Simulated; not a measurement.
# Ge7I: what a guessed cell relaxes into, part 3 of 4

Aim: relax a trial structure of Ge7I and see where it ends.

DFT PBE, scalar-relativistic, plane waves, PAW. Earlier steps stand in the parts before.

## (4) Relaxation on the finer mesh

The end of the coarse run is made exact in the group found at a tolerance of 0.06 Å and reduced to its primitive cell.

File input.yaml:

```yaml
crystal:
  lattice:
    - [7.3468243275, 0.0, 0.0]
    - [0.0, 7.3468243275, 0.0]
    - [0.0, 0.0, 7.3468243275]
  atoms:
    - { symbol: Ge, position: [0.1646260647, 0.5, 0.5] }
    - { symbol: Ge, position: [0.8353739353, 0.5, 0.5] }
    - { symbol: Ge, position: [0.5, 0.1646260647, 0.5] }
    - { symbol: Ge, position: [0.5, 0.8353739353, 0.5] }
    - { symbol: Ge, position: [0.5, 0.5, 0.1646260647] }
    - { symbol: Ge, position: [0.5, 0.5, 0.8353739353] }
    - { symbol: Ge, position: [0.5, 0.5, 0.5] }
    - { symbol: I, position: [0.0, 0.0, 0.0] }
basis:
  ecutwfc: 420
kpoints:
  mp_grid: { grid: [6, 6, 6] }
hamiltonian:
  xc: pbe
scf:
  occupations: { method: gaussian, width: 0.1 }
output:
  forces: true
  stress: true
  eigenvalues: true
  write_density: true
  write_potential: true
  elf: true
  volumetric_format: npy
relax:
  adjacent_minimum: "off"
  f_tol: 0.01
  max_steps: 80
  cell: { stress_tol: 0.05 }
```

Command:

```console
$ dft run input.yaml --threads 1 --pin off --max-ram 2560MiB --backend cpu --events-out ev --progress --plain --runs-dir out
```

What it wrote:

```text
Warning: RAYON_NUM_THREADS=1 ignored (pool sized by the plan → 1); use --threads N
Engine: dft, aarch64-unknown-linux-gnu
Pseudopotentials: kind: paw
Pseudopotential: Ge, paw, valence charge 14, recommended cutoff 420 eV (normal), Ge.paw
Pseudopotential: I, paw, valence charge 17, recommended cutoff 420 eV (normal), I.paw
Functional definition: PBE
  parameter kappa = 0.804
  parameter beta = 0.06672455060314922
  exchange = pbe_x(kappa = kappa, mu = beta*pi^2/3)
  correlation = pbe_c(beta = beta)
Crystal: 8 atoms, lattice volume = 396.551 Å³
Basis set: ecut = 420 eV, 7809 PW (Γ), exchange–correlation on 100×100×100 points (8 copies of the dense FFT grid, shifted against one another)
Bands: 69, of which v1, the nominal top of the filled ones, is band 58 counted from 1 (57 counted from 0)
Symmetry: 48 space group operations
Space group: Pm-3m (ITA 221), of the structure as read, at distance tolerance 7.3e-5 Å
k-points: 20 of 216
Non-local potential: Ge, projectors of the file, l = 0: 2, l = 1: 2, l = 2: 3, l = 3: 1
Non-local potential: I, projectors of the file, l = 0: 2, l = 1: 2, l = 2: 2, l = 3: 2
PAW form: soft (Blöchl's): semilocal exchange-correlation on the pseudo side does not see the compensation charge
PAW one-centre angular grid: Ge, 590 points (default); XC on 64 Gauss nodes
PAW one-centre angular grid: I, 590 points (default); XC on 64 Gauss nodes
Initial density: superposition of atomic densities (neutral atoms: chi_scale 0, normalization atom), corrected by the library's trained network
Initial wavefunctions: pseudopotential atomic-orbital guess
Functional: x = pbe(κ = 0.804, μ = 0.2195149727645171), c = pbe(β = 0.06672455060314922)
SCF iter   1: F=—  HF=-37569.789898 eV  |F-HF|=—  |Δ(HF+E_count)|=         —  Δρ=1.16e-2  dr2=3.52e0  ethr=1.77e-3  ⟨swp⟩=7.1  Hψ=5025  notcnv=0
preconditioner: auto → LDOS  [metal: Δε(μ)=0.097 eV  Ē_g=7.105 eV  σ=0.100 eV  W_gap=0.48  n_scr=80 (ndim 8)  ℏωp=11.0 eV  f_vac=0.365  D(μ)=8.19/eV (n_scr^D=56)  β→1.0]
SCF iter   2: F=—  HF=-37573.046709 eV  |F-HF|=—  |Δ(HF+E_count)|=    3.26e0  Δρ=6.10e-2  dr2=1.05e2  ethr=1.77e-3  ⟨swp⟩=3.1  Hψ=2234  notcnv=0  defer=53  recentre
SCF iter   3: F=—  HF=-37569.339783 eV  |F-HF|=—  |Δ(HF+E_count)|=    3.71e0  Δρ=9.43e-3  dr2=2.58e0  ethr=1.77e-3  ⟨swp⟩=2.5  Hψ=2194  notcnv=0  defer=38
SCF iter   4: F=—  HF=-37568.897835 eV  |F-HF|=—  |Δ(HF+E_count)|=   4.42e-1  Δρ=7.21e-3  dr2=1.60e0  ethr=1.77e-3  ⟨swp⟩=1.1  Hψ=1601  notcnv=0  defer=43
SCF iter   5: F=—  HF=-37568.584157 eV  |F-HF|=—  |Δ(HF+E_count)|=   3.14e-1  Δρ=4.65e-3  dr2=6.91e-1  ethr=1.39e-3  ⟨swp⟩=1.9  Hψ=1392  notcnv=0  defer=43
SCF iter   6: F=—  HF=-37568.456455 eV  |F-HF|=—  |Δ(HF+E_count)|=   1.28e-1  Δρ=1.96e-3  dr2=8.64e-2  ethr=6.00e-4  ⟨swp⟩=1.4  Hψ=1604  notcnv=0  defer=53
SCF iter   7: F=—  HF=-37568.498037 eV  |F-HF|=—  |Δ(HF+E_count)|=   4.16e-2  Δρ=5.80e-3  dr2=1.01e0  ethr=7.51e-5  ⟨swp⟩=1.9  Hψ=1405  notcnv=0  defer=53  recentre
SCF iter   8: F=—  HF=-37568.485778 eV  |F-HF|=—  |Δ(HF+E_count)|=   1.23e-2  Δρ=3.07e-3  dr2=2.59e-1  ethr=7.51e-5  ⟨swp⟩=2.0  Hψ=1682  notcnv=0  defer=53
SCF iter   9: F=—  HF=-37568.459412 eV  |F-HF|=—  |Δ(HF+E_count)|=   2.64e-2  Δρ=1.64e-3  dr2=8.06e-2  ethr=7.51e-5  ⟨swp⟩=1.1  Hψ=1570  notcnv=0  defer=53
SCF iter  10: F=—  HF=-37568.450208 eV  |F-HF|=—  |Δ(HF+E_count)|=   9.20e-3  Δρ=1.38e-4  dr2=5.55e-4  ethr=7.01e-5  ⟨swp⟩=1.2  Hψ=1334  notcnv=0  defer=53
SCF iter  11: F=—  HF=-37568.450164 eV  |F-HF|=—  |Δ(HF+E_count)|=   4.38e-5  Δρ=6.55e-5  dr2=1.23e-4  ethr=4.83e-7  ⟨swp⟩=1.9  Hψ=1480  notcnv=0  defer=53
SCF iter  12: F=—  HF=-37568.450156 eV  |F-HF|=—  |Δ(HF+E_count)|=   8.35e-6  Δρ=2.19e-5  dr2=1.40e-5  ethr=1.07e-7  ⟨swp⟩=1.0  Hψ=1327  notcnv=0  defer=53
SCF iter  13: F=—  HF=-37568.450162 eV  |F-HF|=—  |Δ(HF+E_count)|=   6.59e-6  Δρ=6.65e-6  dr2=1.19e-6  ethr=1.22e-8  ⟨swp⟩=1.0  Hψ=1327  notcnv=0  defer=53
SCF iter  14: F=-37568.450162 eV  HF=-37568.450162 eV  |F-HF|=9.61e-9  |Δ(HF+E_count)|=   1.38e-7  Δρ=9.85e-7  dr2=1.45e-8  ethr=8.70e-11  ⟨swp⟩=14.8  Hψ=10731  notcnv=0
SCF 1 converged in 14 iterations: F = -37568.450162 eV  dr2 = 1.45e-8
relax step   1: F+E_penalty+E_count = -37568.45016225 eV  Δ(F+E_penalty+E_count) = +0.000e0 eV  max|allowed force component| = 1.492e-1 eV/Å  Δτ_max = 0.0000 Å  P = +0.374 GPa  Ω = 396.551 Å³  (14 SCF iters, dr2 threshold 1.00e-7 eV, accepted)
[... 11 lines left out ...]
relax step   2: F+E_penalty+E_count = -37568.46276692 eV  Δ(F+E_penalty+E_count) = -1.260e-2 eV  max|allowed force component| = 1.638e-1 eV/Å  Δτ_max = 0.0056 Å  P = +0.252 GPa  Ω = 400.542 Å³  energy of the carried Pulay correction = -2.999e-4 eV  (5 SCF iters, dr2 threshold 8.00e-7 eV, accepted)
[... 14 lines left out ...]
relax step   3: F+E_penalty+E_count = -37568.56119606 eV  Δ(F+E_penalty+E_count) = -9.843e-2 eV  max|allowed force component| = 3.364e-1 eV/Å  Δτ_max = 0.1333 Å  P = +0.456 GPa  Ω = 433.513 Å³  energy of the carried Pulay correction = -2.668e-3 eV  (9 SCF iters, dr2 threshold 8.00e-7 eV, accepted)
[... 11 lines left out ...]
relax step   4: F+E_penalty+E_count = -37568.59082598 eV  Δ(F+E_penalty+E_count) = -2.963e-2 eV  max|allowed force component| = 1.276e-1 eV/Å  Δτ_max = 0.0621 Å  P = +0.036 GPa  Ω = 426.486 Å³  energy of the carried Pulay correction = -2.179e-3 eV  (7 SCF iters, dr2 threshold 8.00e-7 eV, accepted)
[... 11 lines left out ...]
relax step   5: F+E_penalty+E_count = -37568.59959395 eV  Δ(F+E_penalty+E_count) = -8.768e-3 eV  max|allowed force component| = 3.165e-3 eV/Å  Δτ_max = 0.0254 Å  P = -0.049 GPa  Ω = 434.975 Å³  energy of the carried Pulay correction = -2.768e-3 eV  (6 SCF iters, dr2 threshold 8.00e-7 eV, accepted)
[... 15 lines left out ...]
relax step   6: F+E_penalty+E_count = -37568.60299755 eV  Δ(F+E_penalty+E_count) = -3.404e-3 eV  max|allowed force component| = 3.805e-3 eV/Å  Δτ_max = 0.0000 Å  P = -0.040 GPa  Ω = 434.975 Å³  stress off target by 3.97e-2 GPa  SCF on the basis re-selected at this cell (its energy is not comparable with the rows above)  (10 SCF iters)
basis re-selected at this cell: Δ(F+E_penalty+E_count) = -3.404e-3 eV, ΔP = +0.009 GPa vs the last step (what re-selecting the basis moved, of the pressure what is left beyond the Pulay correction that the steps carried, after the strain that the cell walked since its last selection, with what the two solves' SCF thresholds leave and, on support functions, any second-order correction that the steps lacked; it is no measure of the basis error at this ecutwfc). The dense FFT grid was sized anew with the basis: this SCF ran on 54×54×54 points, the steps before it on 50×50×50, so part of this shift can come from that change (see relax.cell in the input reference). This SCF's stress stands 3.97e-2 GPa from its target on what of the cell is left free (relax.cell.stress_tol is 5.00e-2 GPa) and its largest allowed force component is 3.80e-3 eV/Å (relax.f_tol is 1.00e-2 eV/Å): within both
WARN: The input density's exchange-correlation potential varies sharply where the density is thin. Do not read a vacuum level from v_tot or v_xc, or from such a field of the output density. On a cell that repeats whose density bears no net charge and no dipole along the vacuum's axis use v_es (v_loc + v_h of the components); under efield.dipole_correction with no amplitude use v_es + v_field, which holds any external_charges[].barrier, or the levels of the report's work_function block, which leave it out; under a non-zero efield.amplitude the vacuum is tilted and has no level; on a cell that repeats and bears such a dipole with no correction it is tilted too, and efield.dipole_correction with no amplitude gives each side of its ramp a level where efield: is served; in a cell that repeats whose density bears a net charge (total_charge, or a fill off its count) it is curved and has none; of a slab under crystal.periodic whose density bears no net charge use v_es, which has a level on each side, short of where the two are joined; of another it falls or rises all the way out and has none; of a slab beside external_charges read slab_vacuum_level instead, which it has where they leave it neutral. The grid or the basis barely resolves most such structure, and the values can differ between equally converged runs; as a rule a tighter scf.convergence.dr2_threshold does not remove it. Where the density itself ripples (under the LDA too) a higher basis.ecutwfc lessens it. The files hold the spikes' plane waves up to the density's cutoff. Files: v_tot and the like, and their columns of v_z.tsv (output.write_potential); v_xc and the like, and their columns of v_comp_z.tsv (output.write_potential_components); where files of the output density stand in their place, no point of their own thin density is over the threshold below, and this is of outcome.potential() and, of a run that writes arrays (npy), the arrays of these names. Measured: with its Gaussian average of σ = 0.25 Å subtracted twice, the exchange-correlation potential is over 0.1 eV at 63 of the grid points where the equally averaged density (valence and model cores) is under 1e-3 e/Å³, and 1.30 eV at the most among them, at an averaged density of 9.6e-4 e/Å³. See output.write_potential in the manual, Limitations
SCF converged after 10 iterations
Free energy (F): -37568.602998 eV
Harris-Foulkes:  -37568.602998 eV  (|F-HF|=3.64e-10)
Internal energy: -37568.564393 eV  (E = F + TS)
E sigma→0 (E₀):  -37568.583695 eV
Entropy (-TS):   -0.038604 eV (-4.826 meV/atom)
Fermi energy:    0.935087 eV
--- Per-component energies (eV) ---
  E_band       = -2236.275135
  E_kinetic    = 947.927345
  E_local      = -28247.990287  (includes V_loc(G=0)·N_el)
  E_nonlocal   = 2811.531319
  E_hartree    = 12684.002172
  E_xc         = -645.782271
  E_vxc        = -563.766574  (∫ρ·V_xc dr)
  E_paw        = -18925.228154  (= ΣΔE_a)
  E_vpaw       = -2551.984210  (= ΣTr[D̂ρ^β])
  E_aug_tail   = 0.002205  (compensation charges beyond the density's cutoff)
  E_ewald      = -6193.026723
  E_smearing   = -0.038604  (= −TS)
  E_closure    = 0.000000  (closes the sum)
  Σ components = -37568.602998   (vs F -37568.602998, Δ=0.00e0)
--- Forces (eV/Å), atoms counted from 1 ---
  atom   1  Ge     0.00380460    -0.00000000     0.00000000
  atom   2  Ge    -0.00380460     0.00000000    -0.00000000
  atom   3  Ge     0.00000000     0.00380460    -0.00000000
  atom   4  Ge    -0.00000000    -0.00380460     0.00000000
  atom   5  Ge    -0.00000000    -0.00000000     0.00380460
  atom   6  Ge     0.00000000     0.00000000    -0.00380460
  atom   7  Ge    -0.00000000    -0.00000000     0.00000000
  atom   8  I      0.00000000     0.00000000     0.00000000
  max |Σ_I F_I| component: 3.67e-17 eV/Å
--- Stress (GPa, compression-positive) ---
       -0.039708      -0.000000       0.000000
       -0.000000      -0.039708      -0.000000
        0.000000      -0.000000      -0.039708
  P = ⅓ Tr σ = -0.0397 GPa (-0.397 kbar)
--- Band table (eV; the first three rows and the last of 20) ---
  k-point 0: bands = ["-42.0587", "-42.0587", "-42.0586", "-42.0586", "-42.0586", "-24.3025", "-24.3025", "-24.1828", "-24.1333", "-24.1333", "-24.1333", "-24.1174", "-24.1174", "-24.1154", "-24.1154", "-24.1154", "-24.1142", "-24.1142", "-24.1142", "-24.1134", "-24.1122", "-24.1122", "-24.1122", "-24.1081", "-24.1079", "-24.1079", "-24.1032", "-24.1032", "-24.1032", "-24.0641", "-24.0641", "-24.0641", "-24.0597", "-24.0597", "-24.0597", "-23.8917", "-23.8917", "-23.8917", "-23.8575", "-23.8575", "-11.0735", "-9.4249", "-7.4787", "-7.4787", "-7.1056", "-7.1056", "-7.1056", "-6.0530", "-0.0597", "-0.0597", "-0.0597", "0.2053", "0.2053", "0.2053", "0.5890", "0.5890", "0.5890", "0.6484", "0.6484", "0.8952", "0.8952", "0.8952", "1.6727", "1.6727", "1.6727", "2.9042", "4.4209", "4.4209", "4.4209"]
[... 3 lines left out ...]
--- Relaxed structure (5 steps of the walk, 5 accepted, 1 SCFs on fresh bases) ---
  F+E_penalty+E_count = -37568.60299755 eV   max|allowed force component| = 3.805e-3 eV/Å   (the final SCF, on the basis selected at the relaxed cell)
  cell:  # Å, volume = 434.9745 Å³
    - [7.576836936338648, 1.673151639186411e-33, 6.419766481290785e-34]
    - [1.673151639186411e-33, 7.576836936338648, 2.5679065925163143e-34]
    - [6.419766481290785e-34, 2.5679065925163143e-34, 7.576836936338648]
  atoms:
    - { symbol: Ge, position: [0.17852364651261232, 0.5, 0.5] }
    - { symbol: Ge, position: [0.8214763534873877, 0.5, 0.5] }
    - { symbol: Ge, position: [0.5, 0.17852364651261232, 0.5] }
    - { symbol: Ge, position: [0.5, 0.8214763534873878, 0.5] }
    - { symbol: Ge, position: [0.5, 0.5, 0.17852364651261232] }
    - { symbol: Ge, position: [0.5, 0.5, 0.8214763534873878] }
    - { symbol: Ge, position: [0.5, 0.5, 0.5] }
    - { symbol: I, position: [1.3281683510309276e-19, 1.1805940898052623e-19, 4.279653575544083e-19] }
```

Wall time 6.9 min (1 thread of Arm Neoverse N1, shared host); peak memory 0.83 GiB.

Step by step:

| step | energy from step 1 (eV/cell) | largest force component (eV/Å) | pressure (GPa) | volume (Å³) |
| --- | --- | --- | --- | --- |
| 1 | 0.0000 | 0.1492 | 0.37 | 396.55 |
| 2 | -0.0126 | 0.1638 | 0.25 | 400.54 |
| 3 | -0.1110 | 0.3364 | 0.46 | 433.51 |
| 4 | -0.1407 | 0.1276 | 0.04 | 426.49 |
| 5 | -0.1494 | 0.0032 | -0.05 | 434.97 |
| 6 | -0.1528 | 0.0038 | -0.04 | 434.97 |

Step 1 is the start. Step 6 repeats the geometry before it on a plane-wave basis chosen anew for that cell, so its energy need not be comparable with the rows above.

|  | before | after | change |
| --- | --- | --- | --- |
| a (Å) | 7.347 | 7.577 | +3.1 % |
| b (Å) | 7.347 | 7.577 | +3.1 % |
| c (Å) | 7.347 | 7.577 | +3.1 % |
| volume (Å³/atom) | 49.57 | 54.37 | +9.7 % |
| shortest distance (Å) | 2.419 | 2.436 | +0.7 % |
| space group (0.01 Å) | Pm-3m | Pm-3m | same |

Forces and stress were held to the start's 48 operations: a distortion of lower symmetry was not tested.

Density in a lattice plane of the grid's cell (edges 7.58 and 7.58 Å, at 0.500 of the third edge), which holds Ge.

Ten even steps from '0' (0.00 e/Å³) to '9' (56.59 e/Å³):
```
000000000000000000000000
000000000000000000000000
000000000002520000000000
000000000002620000000000
000000000000000000000000
000000000000000000000000
000000000000000000000000
000000000000000000000000
000011000000200000011000
000185000003930000058100
000011000000200000011000
000000000000000000000000
000000000000000000000000
000000000000000000000000
000000000000000000000000
000000000002620000000000
000000000002520000000000
000000000000000000000000
000000000000000000000000
000000000000000000000000
```
Columns run along the first of these edges and rows up along the second, over one cell in 24 and 20 even steps from the bottom left corner. Atoms in the plane (fractional): Ge at (0.18, 0.50), Ge at (0.82, 0.50), Ge at (0.50, 0.18), Ge at (0.50, 0.82), Ge at (0.50, 0.50).

ELF in the same plane.

Ten even steps from ' ' (0.00) to '@' (0.58):
```
            ..--**%%@@%%%%%%@@%%**--..          
          ..--**@@@@%%**==**%%@@@@**--..        
          ..==%%@@%%++..  ..++%%@@%%==..        
      ....::--##@@##++..  ..++##@@##--::....    
....::====----++####**==--==**####++----====::..
::--**%%%%##++++**##############**++++##%%%%**--
==**@@@@@@%%%%****##%%%%%%%%%%##****%%%%@@@@@@**
**%%%%##****##########******##########****##%%%%
%%%%##--....++##%%##++::  ::++##%%##++....--##%%
@@%%##..    --##%%##==  ==  ==##%%##--    ..##%%
%%%%##--....++##%%##++::  ::++##%%##++....--##%%
**%%%%##****##########******##########****##%%%%
==**@@@@@@%%%%****##%%%%%%%%%%##****%%%%@@@@@@**
::--**%%%%##++++**##############**++++##%%%%**--
....::====----++####**==--==**####++----====::..
      ....::--##@@##++..  ..++##@@##--::....    
          ..==%%@@%%++..  ..++%%@@%%==..        
          ..--**@@@@%%**==**%%@@@@**--..        
            ..--**%%@@%%%%%%@@%%**--..          
            ..::--++##%%@@%%##++--::..          
```
Columns run along the first of these edges and rows up along the second, over one cell in 24 and 20 even steps from the bottom left corner. Atoms in the plane (fractional): Ge at (0.18, 0.50), Ge at (0.82, 0.50), Ge at (0.50, 0.18), Ge at (0.50, 0.82), Ge at (0.50, 0.50).

Both are smooth fields of the valence electrons: close to the nuclei they are not physical.

Maxima of ELF outside the ion cores: 0.79 beside I, off the lines to its neighbours, 1.4 Å from I; 0.60 beside Ge, off the lines to its neighbours, 1.3 Å from Ge; 0.54 on the Ge–Ge line, 1.2 Å from Ge.

## (5) Changed: structure, lower_state_search light, spin_polarized true

File input.yaml:

```yaml
crystal:
  lattice:
    - [7.5768369363, 0.0, 0.0]
    - [0.0, 7.5768369363, 0.0]
    - [0.0, 0.0, 7.5768369363]
  atoms:
    - { symbol: Ge, position: [0.1785236465, 0.5, 0.5] }
    - { symbol: Ge, position: [0.8214763535, 0.5, 0.5] }
    - { symbol: Ge, position: [0.5, 0.1785236465, 0.5] }
    - { symbol: Ge, position: [0.5, 0.8214763535, 0.5] }
    - { symbol: Ge, position: [0.5, 0.5, 0.1785236465] }
    - { symbol: Ge, position: [0.5, 0.5, 0.8214763535] }
    - { symbol: Ge, position: [0.5, 0.5, 0.5] }
    - { symbol: I, position: [0.0, 0.0, 0.0] }
basis:
  ecutwfc: 420
kpoints:
  mp_grid: { grid: [6, 6, 6] }
hamiltonian:
  xc: pbe
scf:
  occupations: { method: gaussian, width: 0.1 }
  lower_state_search: light
output:
  forces: true
  eigenvalues: true
  stress: true
magnetization:
  spin_polarized: true
```

Command:

```console
$ dft run input.yaml --threads 1 --pin off --max-ram 2560MiB --backend cpu --events-out ev --progress --plain --runs-dir out
```

What it wrote, shortened:

```text
Warning: RAYON_NUM_THREADS=1 ignored (pool sized by the plan → 1); use --threads N
[...]
[... 4 set-up lines as earlier in the session ...]
[...]
Crystal: 8 atoms, lattice volume = 434.975 Å³
[...]
  atom   5  Ge     0.00000000     0.00000000     0.00379003
  atom   6  Ge     0.00000000     0.00000000    -0.00379003
  atom   7  Ge     0.00000000    -0.00000000     0.00000000
  atom   8  I     -0.00000000     0.00000000     0.00000000
[...]
--- Stress (GPa, compression-positive) ---
       -0.039690      -0.000000       0.000000
       -0.000000      -0.039690       0.000000
        0.000000       0.000000      -0.039690
  P = ⅓ Tr σ = -0.0397 GPa (-0.397 kbar)
--- Band table (eV; the first three rows and the last of 40) ---
[...]
```

It took 3 min on 1 thread of Arm Neoverse N1, shared host; peak memory 1.2 GiB.

```tsv
run	ending	energy change	pressure (GPa)	gap (eV)	force (eV/Å)	cycles	time
step 4	converged	0	0.0	0.00	0.00	-	6.9 min
variant	converged	0.0 meV/atom	0.0	0.00	0.00	21	3 min
```


[end of part 3 of 4]
